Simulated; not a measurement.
**One shape, several levels: doublet AlH2Br+**

Aim: a comparison of 6 runs (UBLYP/STO-3G, UPBE/STO-3G, UPBE0/STO-3G, UCCSDT(Q)/STO-3G, UCCSD/STO-3G, UCCSD(T)/STO-3G) of doublet AlH2Br+. 

Program for the calculation: unnamed code.

51 further runs of the same task are left out: 2 that didn't finish, 49 set aside as unsound or not needed.

**1. The system as given**

AlH2Br+: 4 atoms, total charge +1, spin state doublet. SMILES of the parent species: `[H][Al]([H])[Br]`. Geometry: a GFN2-xTB relaxation, a rough one for these elements and not checked as a minimum. That shape belongs to the parent species and isn't relaxed for this state.

Bond lengths: Al1–Br4 2.240 Å, Al1–H2 1.534 Å, Al1–H3 1.534 Å. Angles: H2–Al1–Br4 120.8°, H3–Al1–Br4 120.8°, H2–Al1–H3 118.4°.

**2. A single-point energy at UBLYP/STO-3G (run 1)**

Input file molecule.yaml:

```yaml
basis:
  gaussian:
    orbitals: STO-3G
crystal:
  periodic: [false, false, false]
  atoms:
    - {symbol: Al, position_ang: [0.085960, 0.143320, 0.001240]}
    - {symbol: H, position_ang: [1.619870, 0.141230, 0.011920]}
    - {symbol: H, position_ang: [-0.640600, 1.494120, -0.021230]}
    - {symbol: Br, position_ang: [-1.065230, -1.778670, 0.008060]}
total_charge: 1
magnetization:
  spin_polarized: true
  initial_magnetization: 1
hamiltonian:
  xc: {name: BLYP}
accuracy: high
```

On the command line:

```console
dft run molecule.yaml --threads 1 --pin off --max-ram 2610MiB --events-out events.jsonl --progress --plain --runs-dir runs
```

Output:

```text
Warning: RAYON_NUM_THREADS=1 ignored (pool sized by the plan → 1); use --threads N
Functional definition: BLYP
  name "BLYP"
  parameter beta = 0.0042
  parameter a = 0.04918
  parameter b = 0.132
  parameter c = 0.2533
  parameter d = 0.349
  exchange = b88_x(beta = beta)
  correlation = lyp_c(a = a, b = b, c = c, d = d)
413 factors; integrals over basis functions are off by at most 7.7e-9 eV
mean field evaluation 1: about -75814.7963 eV, gradient 1.8e1 eV
mean field evaluation 2: about -75767.4909 eV, gradient 7.1e1 eV
mean field evaluation 4: about -75819.4341 eV, gradient 4.9e0 eV
mean field evaluation 8: about -75819.7687 eV, gradient 3.4e-2 eV
mean field evaluation 16: about -75819.7349 eV, gradient 6.1e-7 eV
mean field evaluation 32: about -75819.6591 eV, gradient 2.1e0 eV
mean field -75819.73493164 eV, -2786.3238662755 hartree, gradient 5.5e-9 eV, S^2 0.752411; 4 other end points of the search recorded, 0 dependent functions left out
reference -75819.73496686 eV, -2786.3238675698 hartree; 25, 24 occupied and 4, 5 virtual orbitals, 413 factors
Total energy: -75819.73496686 eV, -2786.3238675698 hartree
```

Run time: 2.8 s. Hardware: 1 thread of Arm Neoverse V1, shared host; peak memory 0.14 GiB.

**3. The energy at UPBE/STO-3G (run 2)**

Input file run.yaml:

```yaml
crystal:
  periodic: [false, false, false]
  atoms:
    - {symbol: Al, position_ang: [0.085960, 0.143320, 0.001240]}
    - {symbol: H, position_ang: [1.619870, 0.141230, 0.011920]}
    - {symbol: H, position_ang: [-0.640600, 1.494120, -0.021230]}
    - {symbol: Br, position_ang: [-1.065230, -1.778670, 0.008060]}
basis:
  gaussian:
    orbitals: STO-3G
total_charge: 1
magnetization:
  spin_polarized: true
  initial_magnetization: 1
hamiltonian:
  xc: pbe
accuracy: high
```

On the command line:

```console
dft run run.yaml --threads 1 --pin off --max-ram 2610MiB --events-out events.jsonl --progress --plain --runs-dir runs
```

Output:

```text
Warning: RAYON_NUM_THREADS=1 ignored (pool sized by the plan → 1); use --threads N
Functional definition: PBE
  name "PBE"
  parameter kappa = 0.804
  parameter beta = 0.06672455060314922
  exchange = pbe_x(kappa = kappa, mu = beta*pi^2/3)
  correlation = pbe_c(beta = beta)
413 factors; integrals over basis functions are off by at most 7.7e-9 eV
mean field evaluation 1: about -75802.8075 eV, gradient 1.8e1 eV
mean field evaluation 2: about -75758.1606 eV, gradient 7.0e1 eV
mean field evaluation 4: about -75807.3690 eV, gradient 4.6e0 eV
mean field evaluation 8: about -75807.6529 eV, gradient 3.6e-2 eV
mean field evaluation 16: about -75807.6167 eV, gradient 5.2e-6 eV
mean field evaluation 32: about -75807.3037 eV, gradient 1.3e0 eV
mean field -75807.61673925 eV, -2785.8785309192 hartree, gradient 5.1e-9 eV, S^2 0.751983; 3 other end points of the search recorded, 0 dependent functions left out
reference -75807.61674092 eV, -2785.8785309806 hartree; 25, 24 occupied and 4, 5 virtual orbitals, 413 factors
Total energy: -75807.61674092 eV, -2785.8785309806 hartree
```

Run time: 2.7 s. Hardware: 1 thread of Arm Neoverse V1, shared host; peak memory 0.14 GiB.

Runs 3 to 5 aren't shown in full; the table further down has their settings and results.

**4. The energy at UCCSD(T)/STO-3G (run 6)**

Input file in.yaml:

```yaml
basis:
  gaussian: {orbitals: STO-3G}
crystal:
  periodic: [false, false, false]
  atoms:
    - {symbol: Al, position_ang: [0.085960, 0.143320, 0.001240]}
    - {symbol: H, position_ang: [1.619870, 0.141230, 0.011920]}
    - {symbol: H, position_ang: [-0.640600, 1.494120, -0.021230]}
    - {symbol: Br, position_ang: [-1.065230, -1.778670, 0.008060]}
total_charge: 1
magnetization: {spin_polarized: true, initial_magnetization: 1}
correlation: {method: ccsd_t, frozen_orbitals: {Al: 5, Br: 9, H: 0}}
accuracy: high
scf: {omitted_lower_state_checks: [cluster_reference, increment]}
```

On the command line:

```console
dft run in.yaml --threads 1 --pin off --max-ram 2610MiB --events-out events.jsonl --progress --plain --runs-dir runs
```

Output:

```text
Warning: RAYON_NUM_THREADS=1 ignored (pool sized by the plan → 1); use --threads N
[... 13 lines left out ...]
14 core orbitals not correlated: weight in the atoms' cores, before any rotation towards them, 0.999 or more for the frozen orbitals, at most 0.001 for the correlated occupied ones
[... 27 lines left out ...]
Total energy: -75775.28291548 eV, -2784.6902848122 hartree
Checks for a lower state left out: cluster_reference, increment
```

It took 0.89 s on 1 thread of Arm Neoverse V1, shared host.

**5. All runs side by side**

```
run             level  frozen core orbitals   energy (Eh)   ⟨S²⟩  wall time
  1      UBLYP/STO-3G                     –  -2786.323868  0.752      2.8 s
  2       UPBE/STO-3G                     –  -2785.878531  0.752      2.7 s
  3      UPBE0/STO-3G                     –  -2786.131586  0.754      2.6 s
  4  UCCSDT(Q)/STO-3G                    14  -2784.690769  0.752        3 s
  5      UCCSD/STO-3G                    14  -2784.689569  0.752     0.82 s
  6   UCCSD(T)/STO-3G                    14  -2784.690285  0.752     0.89 s
```

**6. Outcome**

| quantity | value |
| --- | --- |
| run 6: total energy | -2784.69028 Eh |
| run 6: correlation energy (14 core orbitals frozen) | -49.9 mEh |
| run 6: (T) correction | -0.72 mEh |
| run 6: ⟨S²⟩ of the reference determinant | 0.752 |
| run 6: T1 diagnostic | 0.017 |

What this shows: Totals of different functionals can't be ranked against each other. In runs 1, 2, 3, 4, 5, 6 the basis is minimal, so the values are rough. All runs together took 13 s, the longest 3 s.
